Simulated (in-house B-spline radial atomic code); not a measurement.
# No⁵⁰⁺: excited configurations

Wanted: excitation energies of No⁵⁰⁺ as differences of total energies (ΔSCF).

Program: in-house B-spline radial atomic code version 1. Level of theory: Dirac-Hartree-Fock, average of configuration, Fermi nucleus, basis-set limit. These are calculated values, not measurements, unless marked.

## (1) The system

| Property | Result |
| --- | --- |
| element | nobelium (Z = 102) |
| charge | +50 |
| electrons | 52 |
| configuration | [Kr] 4d10 4f6 |
| Hamiltonian | Dirac-Coulomb |
| nucleus | Fermi, rms radius 5.899 fm |

The outer shells:

[Kr] 4d10 4f6
```
[Kr] core
4d [↑↓][↑↓][↑↓][↑↓][↑↓]
4f [↑ ][↑ ][↑ ][↑ ][↑ ][↑ ][  ]
```

The boxes draw the filling by Hund's rule, which heavy ions in jj coupling don't follow; these runs average over all states of the configuration.

Settings of the run:

```ini
Z = 102
electrons = 52.0
configuration = [Kr] 4d10 4f6
hamiltonian = dirac
method = hf
spin_polarised = False
nucleus = fermi
rms_radius = 5.8989240695087215
mass_number = 259
atomic_mass = 259.100998364
speed_of_light = 137.035999084
```

This reference run was done before. Its total energy is -35096.182592 hartree, and its levels are (the highest eight at most):

```
orbital  occupation  energy (eV)  <r> (bohr)
  3d5/2           6     -7066.79      0.1229
  4s1/2           2     -4226.46      0.2607
  4p1/2           2     -4021.47      0.2564
  4p3/2           4     -3543.66      0.2886
  4d3/2           4     -3225.61      0.2782
  4d5/2           6     -3137.32      0.2871
  4f5/2     2.57143     -2760.90      0.2611
  4f7/2     3.42857     -2734.68      0.2650
```

## (2) [Kr] 4d10 4f5 6p1

The settings differ from step 1 so:

```diff
@@ -2,3 +2,3 @@
 electrons = 52.0
-configuration = [Kr] 4d10 4f6
+configuration = [Kr] 4d10 4f5 6p1
 hamiltonian = dirac
```

Started as:

```console
python run_scf.py task.json out
```

The settings of every run stand in task.json; they run in order.

Results of the run (chosen fields of its result record, rounded):

```text
{
  "status": "converged",
  "iterations": 8,
  "energy [hartree]": {"total": -35043.8545761, "kinetic": 46193.2894045, "nuclear": -88676.3347096, "coulomb": 7899.96330971, "exact_exchange": -460.772580655},
  "breit [hartree]": {"gaunt": 60.43775, "retardation": -6.21545, "frequency_dependence": -1.65727},
  "qed [hartree]": {"self_energy": 53.8966, "uehling": -15.99338, "wichmann_kroll": 0.9455329},
  "recoil [hartree]": 0.04086274,
  "total_with_corrections [hartree]": -34952.3999268,
  "orbitals [hartree, bohr; first row names the columns]": [
    ["name", "occ", "eps", "<r>"],
    ["1s1/2", 2.0, -5614.1919, 0.01162],
    ["2s1/2", 2.0, -1169.9326, 0.04782],
    ["2p1/2", 2.0, -1134.5487, 0.038098],
    ["2p3/2", 4.0, -895.8909, 0.049745],
    ["3s1/2", 2.0, -370.91469, 0.12464],
    ["3p1/2", 2.0, -354.804, 0.11632],
    ["3p3/2", 4.0, -297.16172, 0.1365],
    ["3d3/2", 4.0, -272.66867, 0.11704],
    ["3d5/2", 6.0, -261.82326, 0.12278],
    ["4s1/2", 2.0, -156.96228, 0.25992],
    ["4p1/2", 2.0, -149.43665, 0.25555],
    ["4p3/2", 4.0, -131.73182, 0.28752],
    ["4d3/2", 4.0, -120.05765, 0.2769],
    ["4d5/2", 6.0, -116.77807, 0.28573],
    ["4f5/2", 2.1429, -103.15047, 0.25933],
    ["4f7/2", 2.8571, -102.17206, 0.26323],
    ["6p1/2", 0.33333, -50.762459, 0.74032],
    ["6p3/2", 0.66667, -47.330397, 0.79505]
  ],
  "sum_r [bohr^k]": {"-1": 869.7277, "1": 9.714486, "2": 2.997699},
  "energy_minus_base [hartree]": 52.3280157,
  "energy_minus_base_with_corrections [hartree]": 52.3532485
}
```

Wall time 1.2 s (1 thread, shared host).

energy_minus_base is the energy less that of the reference run.

## (3) [Kr] 4d10 4f5 7p1

The settings differ from step 2 so:

```diff
@@ -2,3 +2,3 @@
 electrons = 52.0
-configuration = [Kr] 4d10 4f5 6p1
+configuration = [Kr] 4d10 4f5 7p1
 hamiltonian = dirac
```

From the record:

```text
{
  "status": "converged",
  "iterations": 8,
  "energy [hartree]": {"total": -35029.3515486, "kinetic": 46176.5835486, "nuclear": -88623.7184182, "coulomb": 7878.37141511, "exact_exchange": -460.588094128},
  "breit [hartree]": {"gaunt": 60.41418, "retardation": -6.211739, "frequency_dependence": -1.65627},
  "qed [hartree]": {"self_energy": 53.89366, "uehling": -15.99304, "wichmann_kroll": 0.9455045},
  "recoil [hartree]": 0.04085319,
  "total_with_corrections [hartree]": -34937.9184048,
  "orbitals [hartree, bohr; first row names the columns]": [
    ["name", "occ", "eps", "<r>"],
    ["1s1/2", 2.0, -5614.6958, 0.011619],
    ["2s1/2", 2.0, -1170.4008, 0.047819],
    ["2p1/2", 2.0, -1135.0228, 0.038098],
    ["2p3/2", 4.0, -896.35642, 0.049744],
    ["3s1/2", 2.0, -371.3464, 0.12463],
    ["3p1/2", 2.0, -355.23749, 0.11632],
    ["3p3/2", 4.0, -297.58849, 0.13649],
    ["3d3/2", 4.0, -273.10389, 0.11703],
    ["3d5/2", 6.0, -262.25641, 0.12277],
    ["4s1/2", 2.0, -157.35087, 0.25988],
    ["4p1/2", 2.0, -149.82532, 0.25551],
    ["4p3/2", 4.0, -132.11154, 0.28746],
    ["4d3/2", 4.0, -120.44374, 0.27681],
    ["4d5/2", 6.0, -117.16173, 0.28564],
    ["4f5/2", 2.1429, -103.54247, 0.25922],
    ["4f7/2", 2.8571, -102.56306, 0.26312],
    ["7p1/2", 0.33333, -35.303485, 1.069],
    ["7p3/2", 0.66667, -33.303321, 1.1341]
  ],
  "sum_r [bohr^k]": {"-1": 869.2119, "1": 10.04796, "2": 3.703669},
  "energy_minus_base [hartree]": 66.8310432,
  "energy_minus_base_with_corrections [hartree]": 66.8347706
}
```

Wall time 1.3 s (1 thread, shared host).

Radial density 4πr²n(r) and radial functions P(r) = rR(r):

```
r (bohr)      4πr²n   4f7/2    7p3/2
 0.00131      55.42  0.0000   0.0056
 0.00200      85.23  0.0000   0.0118
 0.00304      121.0  0.0000   0.0243
 0.00464      154.4  0.0000   0.0489
 0.00708      169.1  0.0002   0.0939
  0.0108      157.0  0.0010   0.1672
  0.0165      145.6  0.0044   0.2633
  0.0251      176.2  0.0187   0.3312
  0.0383      201.3  0.0732   0.2509
  0.0584      167.2  0.2483  -0.0841
  0.0890      189.8  0.6894  -0.4314
   0.136      151.2  1.4558  -0.1121
   0.207      105.5  2.0746   0.5650
   0.316      88.09  1.7159  -0.1869
   0.481      10.95  0.6482  -0.4499
   0.734     0.7491  0.0727   0.8673
    1.12      1.370  0.0012  -1.1127
    1.71     0.1978  0.0000  -0.4852
    2.60  5.339e-05  0.0000  -0.0084
    3.97  1.159e-09  0.0000   0.0000
```

On the record's full grid the radial density has clear maxima near r = 0.0071, 0.038, 0.11, 0.26, 1.1 bohr.

## (4) Configuration [Kr] 4d9 4f6 7d1

The settings differ from step 3 so:

```diff
@@ -2,3 +2,3 @@
 electrons = 52.0
-configuration = [Kr] 4d10 4f5 7p1
+configuration = [Kr] 4d9 4f6 7d1
 hamiltonian = dirac
```

From the record:

```text
{
  "status": "converged",
  "iterations": 8,
  "energy [hartree]": {"total": -35011.0636167, "kinetic": 46151.6259436, "nuclear": -88582.0041986, "coulomb": 7877.33213109, "exact_exchange": -458.017492883},
  "breit [hartree]": {"gaunt": 60.30505, "retardation": -6.196863, "frequency_dependence": -1.653876},
  "qed [hartree]": {"self_energy": 53.88622, "uehling": -15.99302, "wichmann_kroll": 0.9454899},
  "recoil [hartree]": 0.04081775,
  "total_with_corrections [hartree]": -34919.7297976,
  "orbitals [hartree, bohr; first row names the columns]": [
    ["name", "occ", "eps", "<r>"],
    ["1s1/2", 2.0, -5615.0918, 0.011619],
    ["2s1/2", 2.0, -1170.6195, 0.047813],
    ["2p1/2", 2.0, -1135.2888, 0.038092],
    ["2p3/2", 4.0, -896.55385, 0.049735],
    ["3s1/2", 2.0, -371.22496, 0.12461],
    ["3p1/2", 2.0, -355.14099, 0.11629],
    ["3p3/2", 4.0, -297.463, 0.13647],
    ["3d3/2", 4.0, -273.01639, 0.11713],
    ["3d5/2", 6.0, -262.1545, 0.1229],
    ["4s1/2", 2.0, -157.20143, 0.25999],
    ["4p1/2", 2.0, -149.64815, 0.25562],
    ["4p3/2", 4.0, -131.96272, 0.28765],
    ["4d3/2", 3.6, -120.42072, 0.27681],
    ["4d5/2", 5.4, -117.14638, 0.28562],
    ["4f5/2", 2.5714, -103.37708, 0.25949],
    ["4f7/2", 3.4286, -102.40187, 0.2634],
    ["7d3/2", 0.4, -31.624087, 1.1562],
    ["7d5/2", 0.6, -31.222205, 1.1717]
  ],
  "sum_r [bohr^k]": {"-1": 868.8029, "1": 10.08411, "2": 3.833806},
  "energy_minus_base [hartree]": 85.1189751,
  "energy_minus_base_with_corrections [hartree]": 85.0233777
}
```

It took 1.4 s on 1 thread, shared host.

## (5) Configuration [Kr] 4d9 4f6 5d1

The settings differ from step 4 so:

```diff
@@ -2,3 +2,3 @@
 electrons = 52.0
-configuration = [Kr] 4d9 4f6 7d1
+configuration = [Kr] 4d9 4f6 5d1
 hamiltonian = dirac
```

From the record:

```text
{
  "status": "converged",
  "iterations": 8,
  "energy [hartree]": {"total": -35046.4902737, "kinetic": 46187.7101159, "nuclear": -88708.294234, "coulomb": 7932.69051054, "exact_exchange": -458.596666156},
  "breit [hartree]": {"gaunt": 60.34186, "retardation": -6.203454, "frequency_dependence": -1.653783},
  "qed [hartree]": {"self_energy": 53.88489, "uehling": -15.99241, "wichmann_kroll": 0.9454537},
  "recoil [hartree]": 0.04083373,
  "total_with_corrections [hartree]": -34955.1268769,
  "orbitals [hartree, bohr; first row names the columns]": [
    ["name", "occ", "eps", "<r>"],
    ["1s1/2", 2.0, -5613.8451, 0.011619],
    ["2s1/2", 2.0, -1169.3946, 0.047814],
    ["2p1/2", 2.0, -1134.0559, 0.038093],
    ["2p3/2", 4.0, -895.33306, 0.049737],
    ["3s1/2", 2.0, -370.10043, 0.12463],
    ["3p1/2", 2.0, -354.00699, 0.11631],
    ["3p3/2", 4.0, -296.35265, 0.1365],
    ["3d3/2", 4.0, -271.88521, 0.11716],
    ["3d5/2", 6.0, -261.03023, 0.12293],
    ["4s1/2", 2.0, -156.21773, 0.26014],
    ["4p1/2", 2.0, -148.66268, 0.25578],
    ["4p3/2", 4.0, -131.00515, 0.28791],
    ["4d3/2", 3.6, -119.46071, 0.2771],
    ["4d5/2", 5.4, -116.19445, 0.28594],
    ["4f5/2", 2.5714, -102.3915, 0.25988],
    ["4f7/2", 3.4286, -101.41984, 0.26379],
    ["5d3/2", 0.4, -67.584238, 0.51595],
    ["5d5/2", 0.6, -66.306404, 0.52688]
  ],
  "sum_r [bohr^k]": {"-1": 870.041, "1": 9.448414, "2": 2.622678},
  "energy_minus_base [hartree]": 49.6923181,
  "energy_minus_base_with_corrections [hartree]": 49.6262984
}
```

Wall time 1.3 s (1 thread, shared host).

## (6) Run with [Kr] 4d10 4f5 8s1

The settings differ from step 5 so:

```diff
@@ -2,3 +2,3 @@
 electrons = 52.0
-configuration = [Kr] 4d9 4f6 5d1
+configuration = [Kr] 4d10 4f5 8s1
 hamiltonian = dirac
```

From the record:

```text
{
  "status": "converged",
  "iterations": 8,
  "energy [hartree]": {"total": -35022.0529342, "kinetic": 46170.8223807, "nuclear": -88598.3941792, "coulomb": 7866.03705362, "exact_exchange": -460.51818942},
  "breit [hartree]": {"gaunt": 60.399, "retardation": -6.208901, "frequency_dependence": -1.654459},
  "qed [hartree]": {"self_energy": 53.90651, "uehling": -15.99791, "wichmann_kroll": 0.945755},
  "recoil [hartree]": 0.04086001,
  "total_with_corrections [hartree]": -34930.6220783,
  "orbitals [hartree, bohr; first row names the columns]": [
    ["name", "occ", "eps", "<r>"],
    ["1s1/2", 2.0, -5614.9834, 0.011619],
    ["2s1/2", 2.0, -1170.6724, 0.047818],
    ["2p1/2", 2.0, -1135.2922, 0.038098],
    ["2p3/2", 4.0, -896.62115, 0.049744],
    ["3s1/2", 2.0, -371.59653, 0.12463],
    ["3p1/2", 2.0, -355.48312, 0.11631],
    ["3p3/2", 4.0, -297.83065, 0.13649],
    ["3d3/2", 4.0, -273.35125, 0.11702],
    ["3d5/2", 6.0, -262.5026, 0.12277],
    ["4s1/2", 2.0, -157.57924, 0.25985],
    ["4p1/2", 2.0, -150.04842, 0.2555],
    ["4p3/2", 4.0, -132.33052, 0.28743],
    ["4d3/2", 4.0, -120.66632, 0.27677],
    ["4d5/2", 6.0, -117.38314, 0.28559],
    ["4f5/2", 2.1429, -103.76763, 0.25917],
    ["4f7/2", 2.8571, -102.78774, 0.26306],
    ["8s1/2", 1.0, -26.671063, 1.4373]
  ],
  "sum_r [bohr^k]": {"-1": 868.9637, "1": 10.37186, "2": 4.620921},
  "energy_minus_base [hartree]": 74.1296576,
  "energy_minus_base_with_corrections [hartree]": 74.131097
}
```

Wall time 1.2 s (1 thread, shared host).

## (7) All configurations in order

| net move | configuration | energy above the reference (eV) | with Breit, QED, recoil (eV) | largest <r> (bohr) |
| --- | --- | --- | --- | --- |
| 4d → 5d | [Kr] 4d9 4f6 5d1 | 1352.20 | 1350.40 | 0.527 |
| 4f → 6p | [Kr] 4d10 4f5 6p1 | 1423.92 | 1424.60 | 0.795 |
| 4f → 7p | [Kr] 4d10 4f5 7p1 | 1818.57 | 1818.67 | 1.13 |
| 4f → 8s | [Kr] 4d10 4f5 8s1 | 2017.17 | 2017.21 | 1.44 |
| 4d → 7d | [Kr] 4d9 4f6 7d1 | 2316.21 | 2313.60 | 1.17 |

Quantum defects of the promoted electron, δ = n − ζ/√(−2ε) with ζ = 51 and ε its orbital energy in hartree:

| promotion | δ |
| --- | --- |
| 4d → 5d | 0.588 |
| 4f → 6p | 0.820 |
| 4f → 7p | 0.813 |
| 4f → 8s | 1.017 |
| 4d → 7d | 0.563 |

The energies run from 1352.20 eV (4d → 5d) to 2316.21 eV (4d → 7d). Of those tabulated, the defect is largest for 8s (1.02) and least for 7d (0.56); at this charge much of the defect is relativistic. Two partly filled shells share a symmetry and can mix in the average, which may lower the energy, for: 4d → 5d; 4d → 7d. These are averages over configurations, without correlation, not spectroscopic levels.
